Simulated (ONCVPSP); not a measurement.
# An ONCV potential for As, from input to tests

Task: generate the file, and judge it by its errors in other configurations, its logarithmic derivatives, its ghosts and its cutoff.

Method: ONCVPSP 4.0.1, PBE, fully relativistic.

## 1. Settings

The settings as typed:

```
element                 : arsenic (As, Z = 33)
type                    : optimised norm-conserving Vanderbilt (ONCV)
frozen core             : [Ne] 3s2
valence charge          : 21
reference configuration : 3p6 3d10 4s2 4p1 (charge +2)
partial waves           : 4s: rc 1.75 bohr, ncon 3, nbas 6, qcut 3.6 1/bohr, 1 projector; 3p+4p: rc 1.25 bohr, ncon 4, nbas 7, qcut 12.8 1/bohr, 2 projectors; 3d: rc 0.85 bohr, ncon 4, nbas 8, qcut 16.9 1/bohr, 2 projectors, debl 1.4 Ha
local potential         : polynomial inside 0.75 bohr (lpopt 3, dvloc0 0 Ha)
core correction         : polynomial model core, fcfact 0.35
```

The outer shells as boxes (Hund's rule for the drawing; the calculation is spin-unpolarised):

```
[Ne] core
3s [↑↓]
3p [↑↓][↑↓][↑↓]
3d [↑↓][↑↓][↑↓][↑↓][↑↓]
4s [↑↓]
4p [↑ ][  ][  ]
```

An earlier all-electron run gives the scale for the radii.

All-electron outer shells of the reference configuration (PBE, scalar-relativistic, ld1.x):

| shell | level (eV) | outermost node (bohr) | outermost maximum (bohr) |
| --- | --- | --- | --- |
| 2p | -1325.14 | – | 0.14 |
| 3s | -211.66 | 0.25 | 0.52 |
| 3p | -155.03 | 0.22 | 0.52 |
| 3d | -61.94 | – | 0.47 |
| 4s | -33.45 | 0.73 | 1.57 |
| 4p | -22.67 | 0.77 | 1.83 |

## 2. The generation run

The input, As.dat:

```
# ATOM AND REFERENCE CONFIGURATION
# atsym  z   nc   nv     iexc    psfile
  As 33.00    4    4        4      upf
#
#   n    l    f
    1    0    2.00
    2    0    2.00
    2    1    6.00
    3    0    2.00
    3    1    6.00
    3    2   10.00
    4    0    2.00
    4    1    1.00
#
# PSEUDOPOTENTIAL AND OPTIMIZATION
# lmax
    2
#
#   l,   rc,      ep,       ncon, nbas, qcut
    0    1.75    0.00    3    6    3.60
    1    1.25    0.00    4    7   12.80
    2    0.85    0.00    4    8   16.90
#
# LOCAL POTENTIAL
# lloc, lpopt,  rc(5),   dvloc0
    4    3    0.75    0.00
#
# VANDERBILT-KLEINMAN-BYLANDER PROJECTORs
# l, nproj, debl
    0    1    0.90
    1    2    2.10
    2    2    1.40
#
# MODEL CORE CHARGE
# icmod, fcfact, rcfact
    1    0.35    0.00
#
# LOG DERIVATIVE ANALYSIS
# epsh1, epsh2, depsh
   -7.00    5.00    0.04
#
# OUTPUT GRID
# rlmax, drl
    6.00    0.01
#
# TEST CONFIGURATIONS
# ncnf
    4
# nvcnf
#   n    l    f
    4
    3    1    6.00
    3    2   10.00
    4    0    2.00
    4    1    3.00
#
    4
    3    1    6.00
    3    2   10.00
    4    0    2.00
    4    1    2.00
#
    4
    3    1    6.00
    3    2   10.00
    4    0    2.00
    4    1    0.00
#
    4
    3    1    6.00
    3    2   10.00
    4    0    2.00
    4    1    2.50
#
```

Run with:

```console
$ oncvpspr.x < As.dat > As.out
```

What the program wrote to As.out (without the consistency checks and plot data):

```text
ONCVPSP  (Optimized Norm-Conservinng Vanderbilt PSeudopotential)
relativistic version 4.0.1

#   n    l    f        energy (Ha)
    1    0    2.00    -4.3134652D+02
    2    0    2.00    -5.5402406D+01
    2    1    6.00    -4.8238270D+01    -4.9582089D+01
    3    0    2.00    -7.7759565D+00
    3    1    6.00    -5.6356220D+00    -5.8202848D+00
    3    2   10.00    -2.2648980D+00    -2.2917724D+00
    4    0    2.00    -1.2289960D+00
    4    1    1.00    -8.2819568D-01    -8.4293896D-01

Reference configufation results
  iterations    20
  all-electron total energy (Ha)   -2.25993301D+03

Begin loop to  construct optimized pseudo wave functions
and semi-local pseudopoentials for all angular momenta

Calculating optimized projector #   1

 for l=   0

    Fraction of norm inside rc  0.509662
    Optimizing pswf for qcut=   3.61 a_B^-1,  ecut=   6.51 Ha
    Residual kinetic energy error=  5.11D-03 Ha

    Energy error per electron        Cutoff
         Ha          eV             Ha
         0.01000     0.27211        5.60
         0.00100     0.02721       22.10
         0.00010     0.00272       39.00
         0.00001     0.00027       80.79

Calculating optimized projector #   1

 for l=   1

    Fraction of norm inside rc  0.980321
    Optimizing pswf for qcut=  12.79 a_B^-1,  ecut=  81.79 Ha
    Residual kinetic energy error=  6.84D-08 Ha

    Energy error per electron        Cutoff
         Ha          eV             Ha
         0.01000     0.27211       45.08
         0.00100     0.02721       55.15
         0.00010     0.00272       63.42
         0.00001     0.00027       70.22

Calculating optimized projector #   2

 for l=   1

    Fraction of norm inside rc  0.094338
    Optimizing pswf for qcut=  12.79 a_B^-1,  ecut=  81.79 Ha
    Residual kinetic energy error=  6.55D-08 Ha

    Energy error per electron        Cutoff
         Ha          eV             Ha
         0.01000     0.27211       36.65
         0.00100     0.02721       49.09
         0.00010     0.00272       59.60
         0.00001     0.00027       68.09

Calculating optimized projector #   1

 for l=   1

    Fraction of norm inside rc  0.982575
    Optimizing pswf for qcut=  12.79 a_B^-1,  ecut=  81.79 Ha
    Residual kinetic energy error=  7.98D-08 Ha

    Energy error per electron        Cutoff
         Ha          eV             Ha
         0.01000     0.27211       45.64
         0.00100     0.02721       55.65
         0.00010     0.00272       63.89
         0.00001     0.00027       70.62

Calculating optimized projector #   2

 for l=   1

    Fraction of norm inside rc  0.100602
    Optimizing pswf for qcut=  12.79 a_B^-1,  ecut=  81.79 Ha
    Residual kinetic energy error=  9.08D-08 Ha

    Energy error per electron        Cutoff
         Ha          eV             Ha
         0.01000     0.27211       37.54
         0.00100     0.02721       50.07
         0.00010     0.00272       60.55
         0.00001     0.00027       68.89

WARNING wellstate: negative energy specified for n= 4 l=  2
WARNING scattering state with energy  0.25000000
WARNING will be used for the first projector

   Wellstate for l =  2  n =  5 kap= -3
     eigenvalue =   0.2500
     asymptotic potential =   0.7500
     half-point radius =  5.0419

Calculating optimized projector #   1

 for l=   2

    Fraction of norm inside rc  0.751192
    Optimizing pswf for qcut=  16.90 a_B^-1,  ecut= 142.76 Ha
    Residual kinetic energy error=  7.86D-05 Ha

    Energy error per electron        Cutoff
         Ha          eV             Ha
         0.01000     0.27211      109.44
         0.00100     0.02721      126.09
         0.00010     0.00272      141.34
         0.00001     0.00027      323.54

Calculating optimized projector #   2

 for l=   2

    Fraction of norm inside rc  0.020272
    Optimizing pswf for qcut=  16.90 a_B^-1,  ecut= 142.76 Ha
    Residual kinetic energy error=  9.73D-06 Ha

    Energy error per electron        Cutoff
         Ha          eV             Ha
         0.01000     0.27211       83.26
         0.00100     0.02721      108.47
         0.00010     0.00272      127.35
         0.00001     0.00027      142.76

   Wellstate for l =  2  n =  5 kap=  2
     eigenvalue =  -0.8918

Calculating optimized projector #   1

 for l=   2

    Fraction of norm inside rc  0.755504
    Optimizing pswf for qcut=  16.90 a_B^-1,  ecut= 142.76 Ha
    Residual kinetic energy error=  8.09D-05 Ha

    Energy error per electron        Cutoff
         Ha          eV             Ha
         0.01000     0.27211      109.67
         0.00100     0.02721      126.27
         0.00010     0.00272      141.58
         0.00001     0.00027      324.47

Calculating optimized projector #   2

 for l=   2

    Fraction of norm inside rc  0.020034
    Optimizing pswf for qcut=  16.90 a_B^-1,  ecut= 142.76 Ha
    Residual kinetic energy error=  1.00D-05 Ha

    Energy error per electron        Cutoff
         Ha          eV             Ha
         0.01000     0.27211       83.49
         0.00100     0.02721      108.68
         0.00010     0.00272      127.55
         0.00001     0.00027      142.98

Construct Vanderbilt / Kleinmman-Bylander projectors

B matrix Hermiticity error, ll=  1  kap= -2
   1   2    7.8662D-04

  Orthonormal projector coefficients -1.9291E+00 -7.1596E-01

B matrix Hermiticity error, ll=  1  kap=  1
   1   2    8.3319D-04

  Orthonormal projector coefficients -1.4255E+00 -6.4221E-01

B matrix Hermiticity error, ll=  2  kap= -3
   1   2   -2.6350D-04

  Orthonormal projector coefficients -2.4717E+01 -6.4329E+00

B matrix Hermiticity error, ll=  2  kap=  2
   1   2   -2.6672D-04

  Orthonormal projector coefficients -2.4846E+01 -6.4829E+00

 Orthonormal scalar projector coefficients, l =  1
 -1.6838E+00 -7.3396E-01 -3.4626E-02 -2.8293E-04

 Orthonormal spin-orbit projector coefficients, l =  1
 -6.7892E-01  2.4829E-01  5.1337E-02 -5.5963E-03

 Orthonormal scalar projector coefficients, l =  2
 -2.4769E+01 -6.4529E+00 -3.3119E-06 -2.9315E-07

 Orthonormal spin-orbit projector coefficients, l =  2
  5.2338E-02  2.0050E-02 -8.6563E-04 -7.5923E-05

Model core correction analysis
  based on d2Exc/dn_idn_j

d2excae - all-electron derivatives

   -3.297593D-02   -2.731467D-02   -3.244380D-03   -2.046942D-03
   -2.731749D-02   -2.765537D-02   -5.013734D-03   -2.960059D-03
   -3.343570D-03   -5.377593D-03   -1.727395D-02   -1.082971D-02
   -2.142656D-03   -3.345911D-03   -1.208565D-02   -7.777235D-03

d2excps - pseudofunction derivatives with no core correction

   -4.763662D-02   -4.371097D-02   -4.304556D-03   -2.799807D-03
   -4.371480D-02   -4.182761D-02   -6.511447D-03   -4.144179D-03
   -4.437136D-03   -6.998465D-03   -2.055209D-02   -1.294005D-02
   -2.927833D-03   -4.660731D-03   -1.462198D-02   -9.659224D-03

rms 2nd derivative error    7.866771E-03

Polynomial model core charge

d2excps - pseudofunction derivatives with core correction

   -4.195552D-02   -3.902987D-02   -4.068174D-03   -2.466864D-03
   -3.903361D-02   -3.771513D-02   -6.249370D-03   -3.846182D-03
   -4.199596D-03   -6.732105D-03   -2.020176D-02   -1.272994D-02
   -2.593751D-03   -4.358148D-03   -1.439669D-02   -9.482945D-03

rms 2nd derivative error    5.498528E-03

Pseudoatom total energy -261.030461

Diagnostic tests using Vanderbilt-Kleinman-Bylander pseudopotentials
  relativistic with J = L +/- 1/2 projectors

   l  kap   rcore       rmatch      e in        delta e    norm test   slope test

   0  -1   1.7535594   1.8068013  -1.2289960   0.0000616   1.0000091   1.0002985

   1  -2   1.2543928   1.2924789  -5.6356220  -0.0000608   1.0004498   1.0004250
   1   1   1.2543928   1.2924789  -5.8202848  -0.0000345   1.0004189   1.0003855
   1  -2   1.2543928   1.2924789  -0.8281957   0.0000033   1.0000292   1.0000316
   1   1   1.2543928   1.2924789  -0.8429390   0.0000280   1.0000521   1.0000560

   2  -3   0.8502856   0.8761021  -2.2648980  -0.0000849   1.0002400   1.0003342
   2   2   0.8502856   0.8761021  -2.2917724   0.0000266   1.0002706   1.0002175
   2  -3   0.8502856   0.8761021   0.2500000  -0.0000224   1.0005151   1.0005151
   2   2   0.8502856   0.8761021   0.2488247  -0.0000212   1.0005174   1.0005174

Diagnostic tests using Vanderbilt-Kleinman-Bylander pseudopotentials
  relativistic with scalar and spin-orbit non-local projectors

   l  kap   rcore       rmatch      e in        delta e    norm test   slope test

   0  -1   1.7535594   1.8068013  -1.2289960   0.0000616   1.0000091   1.0002985

   1  -2   1.2543928   1.2924789  -5.6356220  -0.0000356   1.0004498   1.0004283
   1   1   1.2543928   1.2924789  -5.8202848  -0.0000098   1.0004193   1.0003889
   1  -2   1.2543928   1.2924789  -0.8281957   0.0000034   1.0000292   1.0000315
   1   1   1.2543928   1.2924789  -0.8429390   0.0000280   1.0000521   1.0000559

   2  -3   0.8502856   0.8761021  -2.2648980  -0.0000846   1.0002400   1.0003344
   2   2   0.8502856   0.8761021  -2.2917724   0.0000269   1.0002706   1.0002177
   2  -3   0.8502856   0.8761021   0.2500000  -0.0000222   1.0005151   1.0005151
   2   2   0.8502856   0.8761021   0.2488247  -0.0000210   1.0005175   1.0005175

Ghost test for J = L + 1/2

 Testing for bound ghosts
   n   l    E NL Schr. Eq   E Basis Diag.   E Cutoff

       0                       -6.112307     24.77  WARNING - GHOST(-)
   1   0       -1.228934       -1.227608     24.77

   2   1       -5.635683       -5.635682    143.05
   3   1       -0.828192       -0.760684    143.05

   3   2       -2.264983       -2.260473    476.71

 Testing for highly-localized positive-energy ghosts
       l    <radius>/rc     E Basis Diag.   E Cutoff

Ghost test for J = L - 1/2

 Testing for bound ghosts
   n   l    E NL Schr. Eq   E Basis Diag.   E Cutoff

       0                       -6.112307     24.77  WARNING - GHOST(-)
   1   0       -1.228934       -1.227608     24.77

   2   1       -5.820319       -5.820319    143.05
   3   1       -0.842911       -0.779535    143.05

   3   2       -2.291746       -2.287457    476.71

 Testing for highly-localized positive-energy ghosts
       l    <radius>/rc     E Basis Diag.   E Cutoff

Test configuration 0

   n   l kap    f        eae           eps        diff
   1   0  -1  2.0000 -431.34651627
   2   0  -1  2.0000  -55.40240597
   2   1  -2  4.0000  -48.23826994
   2   1   1  2.0000  -49.58208897
   3   0  -1  2.0000   -7.77595655
   3   1  -2  4.0000   -5.63562196   -5.63568277   -6.08E-05
   3   1   1  2.0000   -5.82028477   -5.82031932   -3.45E-05
   3   2  -3  6.0000   -2.26489796   -2.26498288   -8.49E-05
   3   2   2  4.0000   -2.29177245   -2.29174590    2.66E-05
   4   0  -1  2.0000   -1.22899599   -1.22893434    6.16E-05
   4   1  -2  0.6667   -0.82819568   -0.82819233    3.35E-06
   4   1   1  0.3333   -0.84293896   -0.84291100    2.80E-05

    Total energies and differences
      AE_ref= -2.25993301E+03  AE_tst= -2.25993301E+03  dif=  0.00E+00
      PS_ref= -2.61030461E+02  PS_tst= -2.61030461E+02  dif= -7.39E-13
      PSP excitation error=  7.39E-13

Test configuration 1

   n   l kap    f        eae           eps        diff
   1   0  -1  2.0000 -430.54879483
   2   0  -1  2.0000  -54.61373365
   2   1  -2  4.0000  -47.44851454
   2   1   1  2.0000  -48.79217574
   3   0  -1  2.0000   -6.99107648
   3   1  -2  4.0000   -4.85092663   -4.85092636    2.68E-07
   3   1   1  2.0000   -5.03550466   -5.03543172    7.29E-05
   3   2  -3  6.0000   -1.48245285   -1.48227294    1.80E-04
   3   2   2  4.0000   -1.50922419   -1.50891733    3.07E-04
   4   0  -1  2.0000   -0.53252267   -0.53272080   -1.98E-04
   4   1  -2  2.0000   -0.18764904   -0.18769181   -4.28E-05
   4   1   1  1.0000   -0.19767011   -0.19770669   -3.66E-05

    Total energies and differences
      AE_ref= -2.25993301E+03  AE_tst= -2.26092798E+03  dif= -9.95E-01
      PS_ref= -2.61030461E+02  PS_tst= -2.62025535E+02  dif= -9.95E-01
      PSP excitation error=  1.04E-04

Test configuration 2

   n   l kap    f        eae           eps        diff
   1   0  -1  2.0000 -430.91198344
   2   0  -1  2.0000  -54.97405190
   2   1  -2  4.0000  -47.80918828
   2   1   1  2.0000  -49.15290040
   3   0  -1  2.0000   -7.35021272
   3   1  -2  4.0000   -5.21002723   -5.21016456   -1.37E-04
   3   1   1  2.0000   -5.39462700   -5.39471158   -8.46E-05
   3   2  -3  6.0000   -1.84086805   -1.84088678   -1.87E-05
   3   2   2  4.0000   -1.86767185   -1.86757042    1.01E-04
   4   0  -1  2.0000   -0.85814310   -0.85825472   -1.12E-04
   4   1  -2  1.3333   -0.48618688   -0.48626122   -7.43E-05
   4   1   1  0.6667   -0.49847690   -0.49853832   -6.14E-05

    Total energies and differences
      AE_ref= -2.25993301E+03  AE_tst= -2.26059164E+03  dif= -6.59E-01
      PS_ref= -2.61030461E+02  PS_tst= -2.61689135E+02  dif= -6.59E-01
      PSP excitation error=  4.37E-05

Test configuration 3

   n   l kap    f        eae           eps        diff
   1   0  -1  2.0000 -431.84079095
   2   0  -1  2.0000  -55.88659927
   2   1  -2  4.0000  -48.72362322
   2   1   1  2.0000  -50.06761474
   3   0  -1  2.0000   -8.25581636
   3   1  -2  4.0000   -6.11515779   -6.11473304    4.25E-04
   3   1   1  2.0000   -6.29994181   -6.29952232    4.19E-04
   3   2  -3  6.0000   -2.74178395   -2.74163332    1.51E-04
   3   2   2  4.0000   -2.76877432   -2.76852204    2.52E-04
   4   0  -1  2.0000   -1.63260097   -1.63223956    3.61E-04
   4   1  -2  0.0000   -1.20229059   -1.20229059    0.00E+00
   4   1   1  0.0000   -1.21967931   -1.21967931    0.00E+00

    Total energies and differences
      AE_ref= -2.25993301E+03  AE_tst= -2.25891475E+03  dif=  1.02E+00
      PS_ref= -2.61030461E+02  PS_tst= -2.60012352E+02  dif=  1.02E+00
      PSP excitation error=  1.57E-04

Test configuration 4

   n   l kap    f        eae           eps        diff
   1   0  -1  2.0000 -430.72038300
   2   0  -1  2.0000  -54.78425781
   2   1  -2  4.0000  -47.61917422
   2   1   1  2.0000  -48.96285457
   3   0  -1  2.0000   -7.16116563
   3   1  -2  4.0000   -5.02100885   -5.02109305   -8.42E-05
   3   1   1  2.0000   -5.20559357   -5.20561414   -2.06E-05
   3   2  -3  6.0000   -1.65228945   -1.65221580    7.37E-05
   3   2   2  4.0000   -1.67907272   -1.67887522    1.97E-04
   4   0  -1  2.0000   -0.68855836   -0.68872274   -1.64E-04
   4   1  -2  1.6667   -0.33049062   -0.33055641   -6.58E-05
   4   1   1  0.8333   -0.34162340   -0.34168021   -5.68E-05

    Total energies and differences
      AE_ref= -2.25993301E+03  AE_tst= -2.26079728E+03  dif= -8.64E-01
      PS_ref= -2.61030461E+02  PS_tst= -2.61894804E+02  dif= -8.64E-01
      PSP excitation error=  7.72E-05
```

It took 4.5 s on 1 thread, shared host.

The projector energies used in the d channel were -2.265, 0.250 Ha (j = l + 1/2); the program set a typed value aside.

Densities times 4π (e/bohr³); a dash where the program caps the true core:

```tsv
r (bohr)	pseudo valence	true core	model core
0.088	9.786	–	809.1
0.262	105.9	270.3	230.7
0.438	137.4	25.98	25.98
0.612	66.91	10.16	10.16
0.788	25.24	3.189	3.189
0.962	9.823	0.8714	0.8714
1.138	4.234	0.2191	0.2191
1.312	2.215	0.05432	0.05432
1.487	1.376	0.01317	0.01317
1.662	0.9318	0.003178	0.003178
1.838	0.6409	0.0007555	0.0007555
2.012	0.4444	0.0001828	0.0001828
2.188	0.3049	4.35e-05	4.35e-05
```

## 3. The configuration tests of the same run

The tests as a table, with energies relative to 3p6 3d10 4s2 4p1.

```csv
valence configuration,charge,ΔE all-electron (eV),error AE − PS (meV)
3p6 3d10 4s2 4p3,0,-27.075,+2.8
3p6 3d10 4s2 4p2,+1,-17.922,+1.2
3p6 3d10 4s2 4p0,+3,27.708,+4.3
3p6 3d10 4s2 4p2.5,+0.5,-23.518,+2.1
```

## 4. Logarithmic derivatives

Taken from the files of the generation run. The phase is arctan(r·R′/R) of the radial function R, unwrapped, with energies in Ha. A pole is an energy at which the radial function vanishes at the test radius. The pseudo phase is shifted by a multiple of π to meet the all-electron one at the reference energy. Levels narrower than the energy grid can be missing from the poles. The last column is the largest difference on the grid between −0.5 and +0.5 Ha.

| channel | radius (bohr) | reference (Ha) | poles AE | poles PS | window around the reference with phases within 0.05 rad (Ha) | largest difference near zero (rad) |
| --- | --- | --- | --- | --- | --- | --- |
| s | 1.77 | -1.23 | 0.76 | -6.08, 0.61 | -6.0 to 1.4 | 0.014 |
| p3/2 | 1.27 | -0.83 | -5.34 | -5.34 | the whole range | 0.000 |
| p1/2 | 1.27 | -0.84 | -5.55 | -5.55 | the whole range | 0.000 |
| d5/2 | 0.86 | -2.26 | 0.28 | 0.28 | the whole range | 0.000 |
| d3/2 | 0.86 | -2.29 | 0.23 | 0.23 | the whole range | 0.000 |

Phases (rad) along the scan:

```tsv
E (Ha)	s AE	s PS	p3/2 AE	p3/2 PS
-6.96	1.361	4.495	1.077	1.077
-6.32	1.341	4.468	0.667	0.667
-5.68	1.316	1.318	-1.291	-1.291
-5.04	1.284	1.283	-1.679	-1.679
-4.40	1.238	1.235	-1.799	-1.799
-3.76	1.165	1.161	-1.880	-1.880
-3.12	1.032	1.026	-1.959	-1.959
-2.48	0.720	0.710	-2.054	-2.054
-1.84	-0.150	-0.158	-2.185	-2.185
-1.20	-1.020	-1.020	-2.389	-2.389
-0.56	-1.336	-1.339	-2.728	-2.728
0.08	-1.478	-1.488	-3.231	-3.231
0.72	-1.566	-1.587	-3.731	-3.732
1.36	-1.637	-1.682	-4.064	-4.065
2.00	-1.708	-1.826	-4.263	-4.263
2.64	-1.801	-2.281	-4.388	-4.388
3.28	-1.964	-3.986	-4.472	-4.472
3.92	-2.400	-4.454	-4.533	-4.534
4.56	-3.586	-4.586	-4.579	-4.580
```

## 5. Plane-wave cutoff and ghosts

Read off the output, the cutoffs (Ha) at which the residual kinetic energy of the hardest occupied pseudo-wave falls to 1 and 0.1 mHa per electron: 126 Ha and 142 Ha.

The program's own ghost test: GHOST(-) flagged for s at -166.3 eV; no localised positive-energy state flagged.

Cutoff (Ha) at which the first wave of each channel reaches a given error (Ha per electron):

```tsv
error	s	p	d
1.0e-02	5.6	45.1	109.4
3.2e-03	7.6	50.3	118.5
1.0e-03	22.1	55.2	126.1
3.2e-04	28.3	59.5	133.1
1.0e-04	39.0	63.4	141.3
3.2e-05	53.1	67.0	223.2
1.0e-05	80.8	70.2	323.5
```

## 6. Results

```
                                                quantity                           value
  cutoffs for 1 and 0.1 mHa per electron, occupied waves               126 Ha and 142 Ha
                                            bound ghosts                 s at -166.32 eV
                                          GHOST(+) flags              none at low energy
                            largest test error (AE − PS)  +4.3 meV, for 3p6 3d10 4s2 4p0
largest phase difference near zero energy, channels read                       0.014 rad
 rms error of d²Exc/dn², without and with the model core               7.87 and 5.50 mHa
                 projector energies reset by the program             d: -2.265, 0.250 Ha
```

What this shows: It has a bound ghost (s), a state that the atom doesn't have, and that rules the file out. The worst unpolarised test, 3p6 3d10 4s2 4p0, is off by 4.3 meV on 27.7 eV; by total energies transferability rates as very good. Atomic tests can pass in spite of a ghost, since they solve only for the levels asked. It counts as very hard, with 126 Ha needed at the looser tolerance. At the looser tolerance the 3d wave is the slowest; 3p needs 56 Ha. Near zero energy the phases of the channels with partial waves agree within 0.014 rad. The pseudo curves have a pole with no partner nearby in the atom's: s at -6.08 Ha.
